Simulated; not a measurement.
# TiOs3: energies, forces and stress near the listed structure

How do energy, forces, pressure and gap of TiOs3 change under further strains and shifts, swapped elements, distortions that keep the symmetry, other functionals? Each case is one self-consistent run.

Method: DFT PBEsol, scalar-relativistic, plane waves, PAW.

4 further runs of the same task are left out: 2 for a known fault of the program, 2 that didn't finish.

## 1. The system as given

Symmetry: Pm-3m, No. 221, cubic system. Conventional cell: a = 3.888 Å, b = 3.888 Å, c = 3.888 Å, α = 90.00°, β = 90.00°, γ = 90.00°. Ti (site symmetry m-3m) is surrounded by 12 Os at 2.75 Å. Os (site symmetry 4/mmm) has 4 Ti at 2.75 Å and 8 Os at 2.75 Å as nearest neighbours.

Structure file:

```xyz
4
Lattice="3.8877 0.0000 0.0000 0.0000 3.8877 0.0000 0.0000 0.0000 3.8877" Properties=species:S:1:pos:R:3 pbc="T T T"
Ti    0.0000    0.0000    0.0000
Os    1.9439    1.9439    0.0000
Os    1.9439    0.0000    1.9439
Os    0.0000    1.9439    1.9439
```

The structure comes from the Materials Project (structure only).

## 2. A distortion that keeps the symmetry

Against the listed cell: strain xx, yy, zz, yz, xz, xy = -0.1, -0.1, -0.1, +0.0, +0.0, +0.0 %.

Input file input.yaml:

```yaml
crystal:
  lattice:
    - [3.8827188231, 0.0, 0.0]
    - [0.0, 3.8827188231, 0.0]
    - [0.0, 0.0, 3.8827188231]
  atoms:
    - { symbol: Ti, position: [0.0, 0.0, 0.0] }
    - { symbol: Os, position: [0.5, 0.5, 0.0] }
    - { symbol: Os, position: [0.5, 0.0, 0.5] }
    - { symbol: Os, position: [0.0, 0.5, 0.5] }
basis:
  ecutwfc: 420
kpoints:
  mp_grid: { grid: [12, 12, 12] }
hamiltonian:
  xc: pbesol
scf:
  occupations: { method: gaussian, width: 0.1 }
output:
  forces: true
  stress: true
  eigenvalues: true
```

Started as:

```bash
dft run input.yaml --threads 1 --pin off --max-ram 1331MiB --backend cpu --events-out ev --progress --plain --runs-dir out
```

Output, shortened:

```text
Warning: RAYON_NUM_THREADS=1 ignored (pool sized by the plan → 1); use --threads N
[...]
Pseudopotentials: kind: paw
Pseudopotential: Ti, paw, valence charge 12, recommended cutoff 420 eV (normal), Ti.paw
Pseudopotential: Os, paw, valence charge 16, recommended cutoff 420 eV (normal), Os.paw
Functional definition: PBEsol
[...]
Crystal: 4 atoms, lattice volume = 58.534 Å³
Basis set: ecut = 420 eV, 1189 PW (Γ), exchange–correlation on 54×54×54 points (8 copies of the dense FFT grid, shifted against one another)
Bands: 36, of which v1, the nominal top of the filled ones, is band 30 counted from 1 (29 counted from 0)
Symmetry: 48 space group operations
Space group: Pm-3m (ITA 221), of the structure as read, at distance tolerance 3.9e-5 Å
k-points: 84 of 1728
[...]
SCF iter   1: F=—  HF=-36227.503371 eV  |F-HF|=—  |Δ(HF+E_count)|=         —  Δρ=7.47e-3  dr2=4.15e-2  ethr=1.77e-3  ⟨swp⟩=4.5  Hψ=9489  notcnv=0
[...]
SCF iter   6: F=-36227.500760 eV  HF=-36227.500760 eV  |F-HF|=1.40e-8  |Δ(HF+E_count)|=   7.51e-8  Δρ=5.11e-6  dr2=1.79e-8  ethr=1.67e-10  ⟨swp⟩=5.8  Hψ=10268  notcnv=0
[...]
SCF converged after 6 iterations
Free energy (F): -36227.500760 eV
[...]
E sigma→0 (E₀):  -36227.486247 eV
Entropy (-TS):   -0.029026 eV (-7.256 meV/atom)
Fermi energy:    21.925248 eV
[...]
--- Forces (eV/Å), atoms counted from 1 ---
  atom   1  Ti     0.00000000    -0.00000000    -0.00000000
  atom   2  Os     0.00000000     0.00000000     0.00000000
  atom   3  Os     0.00000000    -0.00000000     0.00000000
  atom   4  Os     0.00000000     0.00000000    -0.00000000
[...]
--- Stress (GPa, compression-positive) ---
       -9.408556       0.000000       0.000000
       -0.000000      -9.408556       0.000000
        0.000000       0.000000      -9.408556
  P = ⅓ Tr σ = -9.4086 GPa (-94.086 kbar)
--- Band table (eV; the first three rows and the last of 84) ---
[...]
```

It took 7.8 s on 1 thread of an x86-64 CPU, shared host; peak memory 0.48 GiB.

## 3. A change within the space group

What differs from the listed cell: strain xx, yy, zz, yz, xz, xy = -2.1, -2.1, -2.1, +0.0, +0.0, +0.0 %.

Edit input.yaml of step 2 so:

```diff
@@ -2,5 +2,5 @@
   lattice:
-    - [3.8827188231, 0.0, 0.0]
-    - [0.0, 3.8827188231, 0.0]
-    - [0.0, 0.0, 3.8827188231]
+    - [3.8048863885, 0.0, 0.0]
+    - [0.0, 3.8048863885, 0.0]
+    - [0.0, 0.0, 3.8048863885]
   atoms:
```

Started as:

```bash
dft run input.yaml --threads 1 --pin off --max-ram 1331MiB --backend cpu --events-out ev --progress --plain --runs-dir out
```

Output, shortened:

```text
Warning: RAYON_NUM_THREADS=1 ignored (pool sized by the plan → 1); use --threads N
[...]
[... 4 set-up lines as earlier in the session ...]
[...]
Crystal: 4 atoms, lattice volume = 55.084 Å³
Basis set: ecut = 420 eV, 1045 PW (Γ), exchange–correlation on 54×54×54 points (8 copies of the dense FFT grid, shifted against one another)
Bands: 36, of which v1, the nominal top of the filled ones, is band 30 counted from 1 (29 counted from 0)
[... 1 set-up line as earlier in the session ...]
Space group: Pm-3m (ITA 221), of the structure as read, at distance tolerance 3.8e-5 Å
k-points: 84 of 1728
[...]
SCF iter   1: F=—  HF=-36227.502610 eV  |F-HF|=—  |Δ(HF+E_count)|=         —  Δρ=8.36e-3  dr2=5.34e-2  ethr=1.77e-3  ⟨swp⟩=4.7  Hψ=9663  notcnv=0
[...]
SCF iter   6: F=-36227.497710 eV  HF=-36227.497710 eV  |F-HF|=6.16e-9  |Δ(HF+E_count)|=   5.63e-8  Δρ=4.48e-6  dr2=9.09e-9  ethr=1.67e-10  ⟨swp⟩=6.0  Hψ=10340  notcnv=0
[...]
SCF converged after 6 iterations
Free energy (F): -36227.497710 eV
[...]
E sigma→0 (E₀):  -36227.484191 eV
Entropy (-TS):   -0.027038 eV (-6.760 meV/atom)
Fermi energy:    23.574664 eV
[...]
--- Forces (eV/Å), atoms counted from 1 ---
  atom   1  Ti     0.00000000    -0.00000000     0.00000000
  atom   2  Os    -0.00000000    -0.00000000    -0.00000000
  atom   3  Os    -0.00000000    -0.00000000     0.00000000
  atom   4  Os     0.00000000     0.00000000     0.00000000
[...]
--- Stress (GPa, compression-positive) ---
       10.818817       0.000000       0.000000
        0.000000      10.818817       0.000000
        0.000000       0.000000      10.818817
  P = ⅓ Tr σ = 10.8188 GPa (108.188 kbar)
--- Band table (eV; the first three rows and the last of 84) ---
[...]
```

Run time: 7.1 s. Hardware: 1 thread of an x86-64 CPU, shared host; peak memory 0.48 GiB.

## 4. Functional and cell changed: PBE

What differs from the listed cell: strain xx, yy, zz, yz, xz, xy = -2.9, -2.9, -2.9, +0.0, +0.0, +0.0 %.

Edit input.yaml of step 3 so:

```diff
@@ -2,5 +2,5 @@
   lattice:
-    - [3.8048863885, 0.0, 0.0]
-    - [0.0, 3.8048863885, 0.0]
-    - [0.0, 0.0, 3.8048863885]
+    - [3.7735901298, 0.0, 0.0]
+    - [0.0, 3.7735901298, 0.0]
+    - [0.0, 0.0, 3.7735901298]
   atoms:
@@ -15,3 +15,3 @@
 hamiltonian:
-  xc: pbesol
+  xc: pbe
 scf:
```

Started as:

```bash
dft run input.yaml --threads 1 --pin off --max-ram 1331MiB --backend cpu --events-out ev --progress --plain --runs-dir out
```

Output, shortened:

```text
Warning: RAYON_NUM_THREADS=1 ignored (pool sized by the plan → 1); use --threads N
[...]
[... 3 set-up lines as earlier in the session ...]
Functional definition: PBE
[...]
Crystal: 4 atoms, lattice volume = 53.736 Å³
Basis set: ecut = 420 eV, 1021 PW (Γ), exchange–correlation on 54×54×54 points (8 copies of the dense FFT grid, shifted against one another)
Bands: 36, of which v1, the nominal top of the filled ones, is band 30 counted from 1 (29 counted from 0)
[... 2 set-up lines as earlier in the session ...]
k-points: 84 of 1728
[...]
SCF iter   1: F=—  HF=-36653.377309 eV  |F-HF|=—  |Δ(HF+E_count)|=         —  Δρ=6.25e-3  dr2=2.92e-2  ethr=1.77e-3  ⟨swp⟩=4.8  Hψ=9690  notcnv=0
[...]
SCF iter   6: F=-36653.375434 eV  HF=-36653.375434 eV  |F-HF|=4.07e-9  |Δ(HF+E_count)|=   3.84e-8  Δρ=4.43e-6  dr2=7.51e-9  ethr=1.67e-10  ⟨swp⟩=6.2  Hψ=11040  notcnv=0
[...]
SCF converged after 6 iterations
Free energy (F): -36653.375434 eV
[...]
E sigma→0 (E₀):  -36653.362406 eV
Entropy (-TS):   -0.026055 eV (-6.514 meV/atom)
Fermi energy:    24.450038 eV
[...]
--- Forces (eV/Å), atoms counted from 1 ---
  atom   1  Ti     0.00000000    -0.00000000     0.00000000
  atom   2  Os     0.00000000    -0.00000000     0.00000000
  atom   3  Os     0.00000000    -0.00000000     0.00000000
  atom   4  Os     0.00000000    -0.00000000    -0.00000000
[...]
--- Stress (GPa, compression-positive) ---
       31.581081       0.000000      -0.000000
        0.000000      31.581081       0.000000
        0.000000       0.000000      31.581081
  P = ⅓ Tr σ = 31.5811 GPa (315.811 kbar)
--- Band table (eV; the first three rows and the last of 84) ---
[...]
```

It took 7.4 s on 1 thread of an x86-64 CPU, shared host; peak memory 0.48 GiB.

## 5. Substitution of an element, cell strained: Os → Pt, first probe

Against the listed cell: Pt takes all sites of Os, and lengths are scaled by 0.976 as a first guess of the size; strain xx, yy, zz, yz, xz, xy = +2.2, +2.2, +2.2, +0.0, +0.0, +0.0 %.

Input file input.yaml:

```yaml
crystal:
  lattice:
    - [3.8776034058, 0.0, 0.0]
    - [0.0, 3.8776034058, 0.0]
    - [0.0, 0.0, 3.8776034058]
  atoms:
    - { symbol: Ti, position: [0.0, 0.0, 0.0] }
    - { symbol: Pt, position: [0.5, 0.5, 0.0] }
    - { symbol: Pt, position: [0.5, 0.0, 0.5] }
    - { symbol: Pt, position: [0.0, 0.5, 0.5] }
basis:
  ecutwfc: 420
kpoints:
  mp_grid: { grid: [6, 6, 6] }
hamiltonian:
  xc: pbesol
scf:
  occupations: { method: gaussian, width: 0.1 }
output:
  forces: true
  stress: true
  eigenvalues: true
```

Started as:

```bash
dft run input.yaml --threads 1 --pin off --max-ram 1331MiB --backend cpu --events-out ev --progress --plain --runs-dir out
```

Output, shortened:

```text
Warning: RAYON_NUM_THREADS=1 ignored (pool sized by the plan → 1); use --threads N
[...]
[... 2 set-up lines as earlier in the session ...]
Pseudopotential: Pt, paw, valence charge 18, recommended cutoff 420 eV (normal), Pt.paw
[... 1 set-up line as earlier in the session ...]
[...]
Crystal: 4 atoms, lattice volume = 58.303 Å³
Basis set: ecut = 420 eV, 1141 PW (Γ), exchange–correlation on 54×54×54 points (8 copies of the dense FFT grid, shifted against one another)
Bands: 40, of which v1, the nominal top of the filled ones, is band 33 counted from 1 (32 counted from 0)
[... 2 set-up lines as earlier in the session ...]
k-points: 20 of 216
[...]
SCF iter   1: F=—  HF=-39628.905343 eV  |F-HF|=—  |Δ(HF+E_count)|=         —  Δρ=1.72e-2  dr2=2.50e-1  ethr=1.77e-3  ⟨swp⟩=4.9  Hψ=2570  notcnv=0
[...]
SCF iter   7: F=-39628.875798 eV  HF=-39628.875798 eV  |F-HF|=5.82e-10  |Δ(HF+E_count)|=   7.93e-9  Δρ=1.50e-6  dr2=1.47e-9  ethr=1.52e-10  ⟨swp⟩=8.1  Hψ=2728  notcnv=0
[...]
SCF converged after 7 iterations
Free energy (F): -39628.875798 eV
[...]
E sigma→0 (E₀):  -39628.871810 eV
Entropy (-TS):   -0.007976 eV (-1.994 meV/atom)
Fermi energy:    22.913845 eV
[...]
--- Forces (eV/Å), atoms counted from 1 ---
  atom   1  Ti    -0.00000000     0.00000000     0.00000000
  atom   2  Pt     0.00000000     0.00000000    -0.00000000
  atom   3  Pt     0.00000000    -0.00000000     0.00000000
  atom   4  Pt     0.00000000    -0.00000000     0.00000000
[...]
--- Stress (GPa, compression-positive) ---
        4.615980       0.000000       0.000000
        0.000000       4.615980       0.000000
       -0.000000       0.000000       4.615980
  P = ⅓ Tr σ = 4.6160 GPa (46.160 kbar)
--- Band table (eV; the first three rows and the last of 20) ---
[...]
```

Run time: 2.8 s. Hardware: 1 thread of an x86-64 CPU, shared host; peak memory 0.41 GiB.

## 6. Substitution of an element, cell strained: Os → Pt

Edit input.yaml of step 5 so:

```diff
@@ -13,3 +13,3 @@
 kpoints:
-  mp_grid: { grid: [6, 6, 6] }
+  mp_grid: { grid: [12, 12, 12] }
 hamiltonian:
```

Started as:

```bash
dft run input.yaml --threads 1 --pin off --max-ram 1331MiB --backend cpu --events-out ev --progress --plain --runs-dir out
```

Output, shortened:

```text
Warning: RAYON_NUM_THREADS=1 ignored (pool sized by the plan → 1); use --threads N
[...]
[... 4 set-up lines as earlier in the session ...]
[...]
Crystal: 4 atoms, lattice volume = 58.303 Å³
Basis set: ecut = 420 eV, 1141 PW (Γ), exchange–correlation on 54×54×54 points (8 copies of the dense FFT grid, shifted against one another)
Bands: 40, of which v1, the nominal top of the filled ones, is band 33 counted from 1 (32 counted from 0)
[... 2 set-up lines as earlier in the session ...]
k-points: 84 of 1728
[...]
SCF iter   1: F=—  HF=-39628.908986 eV  |F-HF|=—  |Δ(HF+E_count)|=         —  Δρ=1.79e-2  dr2=2.71e-1  ethr=1.77e-3  ⟨swp⟩=5.1  Hψ=10873  notcnv=0
[...]
SCF iter   6: F=-39628.879873 eV  HF=-39628.879873 eV  |F-HF|=5.15e-8  |Δ(HF+E_count)|=   7.21e-8  Δρ=9.66e-6  dr2=8.95e-8  ethr=1.52e-10  ⟨swp⟩=8.1  Hψ=12550  notcnv=0
[...]
SCF converged after 6 iterations
Free energy (F): -39628.879873 eV
[...]
E sigma→0 (E₀):  -39628.877515 eV
Entropy (-TS):   -0.004716 eV (-1.179 meV/atom)
Fermi energy:    22.849830 eV
[...]
--- Forces (eV/Å), atoms counted from 1 ---
  atom   1  Ti     0.00000000     0.00000000    -0.00000000
  atom   2  Pt     0.00000000    -0.00000000    -0.00000000
  atom   3  Pt     0.00000000    -0.00000000    -0.00000000
  atom   4  Pt     0.00000000     0.00000000     0.00000000
[...]
--- Stress (GPa, compression-positive) ---
        4.655374       0.000000       0.000000
       -0.000000       4.655374       0.000000
        0.000000       0.000000       4.655374
  P = ⅓ Tr σ = 4.6554 GPa (46.554 kbar)
--- Band table (eV; the first three rows and the last of 84) ---
[...]
```

Wall time 8.5 s (1 thread of an x86-64 CPU, shared host); peak memory 0.49 GiB.

## 7. A change within the space group

Against the listed cell: strain xx, yy, zz, yz, xz, xy = -1.6, -1.6, -1.6, +0.0, +0.0, +0.0 %.

Input file input.yaml:

```yaml
crystal:
  lattice:
    - [3.8242473038, 0.0, 0.0]
    - [0.0, 3.8242473038, 0.0]
    - [0.0, 0.0, 3.8242473038]
  atoms:
    - { symbol: Ti, position: [0.0, 0.0, 0.0] }
    - { symbol: Os, position: [0.5, 0.5, 0.0] }
    - { symbol: Os, position: [0.5, 0.0, 0.5] }
    - { symbol: Os, position: [0.0, 0.5, 0.5] }
basis:
  ecutwfc: 420
kpoints:
  mp_grid: { grid: [12, 12, 12] }
hamiltonian:
  xc: pbesol
scf:
  occupations: { method: gaussian, width: 0.1 }
output:
  forces: true
  stress: true
  eigenvalues: true
  populations: true
```

Started as:

```bash
dft run input.yaml --threads 1 --pin off --max-ram 1331MiB --backend cpu --events-out ev --progress --plain --runs-dir out
```

Output, shortened:

```text
Warning: RAYON_NUM_THREADS=1 ignored (pool sized by the plan → 1); use --threads N
[...]
[... 4 set-up lines as earlier in the session ...]
[...]
Crystal: 4 atoms, lattice volume = 55.929 Å³
Basis set: ecut = 420 eV, 1045 PW (Γ), exchange–correlation on 54×54×54 points (8 copies of the dense FFT grid, shifted against one another)
Bands: 36, of which v1, the nominal top of the filled ones, is band 30 counted from 1 (29 counted from 0)
[... 2 set-up lines as earlier in the session ...]
k-points: 84 of 1728
[...]
SCF iter   1: F=—  HF=-36227.544225 eV  |F-HF|=—  |Δ(HF+E_count)|=         —  Δρ=8.14e-3  dr2=5.08e-2  ethr=1.77e-3  ⟨swp⟩=4.7  Hψ=9631  notcnv=0
[...]
SCF converged after 6 iterations
Free energy (F): -36227.539811 eV
[...]
E sigma→0 (E₀):  -36227.526031 eV
Entropy (-TS):   -0.027561 eV (-6.890 meV/atom)
Fermi energy:    23.152323 eV
[...]
--- Forces (eV/Å), atoms counted from 1 ---
  atom   1  Ti     0.00000000     0.00000000     0.00000000
  atom   2  Os     0.00000000     0.00000000     0.00000000
  atom   3  Os     0.00000000    -0.00000000     0.00000000
  atom   4  Os     0.00000000     0.00000000     0.00000000
[...]
--- Stress (GPa, compression-positive) ---
        5.221843       0.000000       0.000000
        0.000000       5.221843       0.000000
        0.000000       0.000000       5.221843
  P = ⅓ Tr σ = 5.2218 GPa (52.218 kbar)
--- Band table (eV; the first three rows and the last of 84) ---
[...]
--- Löwdin populations: 4 sites ---
  site symbol       q [e]
     0     Ti     11.7993
     1     Os     15.8644
     2     Os     15.8644
     3     Os     15.8644
  spilling = 0.010127 (of n_electrons = 60.000000)
```

Wall time 9.6 s (1 thread of an x86-64 CPU, shared host); peak memory 0.47 GiB.

Per atom:

```csv
atom,Löwdin electrons
Ti1,11.80
Os2,15.86
Os3,15.86
Os4,15.86
```

The Löwdin counts miss 0.61 of the 60 electrons, which the atomic orbitals do not span, so they are no charges.

## 8. All points side by side

```
step                                                case  energy (meV/atom)  pressure (GPa)  largest force (eV/Å)  gap on the mesh (eV)
                                listed cell, run earlier                  0           -10.5                  0.00                  0.00
   2                a distortion that keeps the symmetry               -3.5            -9.4                  0.00                  0.00
   3                     a change within the space group               -3.0            10.8                  0.00                  0.00
   4                    functional and cell changed: PBE                n/a            31.6                  0.00                  0.00
   6  substitution of an element, cell strained: Os → Pt                n/a             4.7                  0.00                  0.00
   7                     a change within the space group              -13.5             5.2                  0.00                  0.00
```

Energies are counted from the listed cell, with the smearing taken to zero. Other atoms or functionals have another zero of energy (n/a). A gap of 0.00 means none on the mesh at this level.

What this shows: At the listed geometry the pressure is -10.5 GPa and the largest force 0.00 eV/Å: not this functional's equilibrium. Step 7 lies 13.5 meV/atom under the listed cell, so the listed cell is not the lowest arrangement at this level. The distorted cells of the listed formula and level show no gap on the mesh. Spin-orbit coupling is left out for Os, Pt.
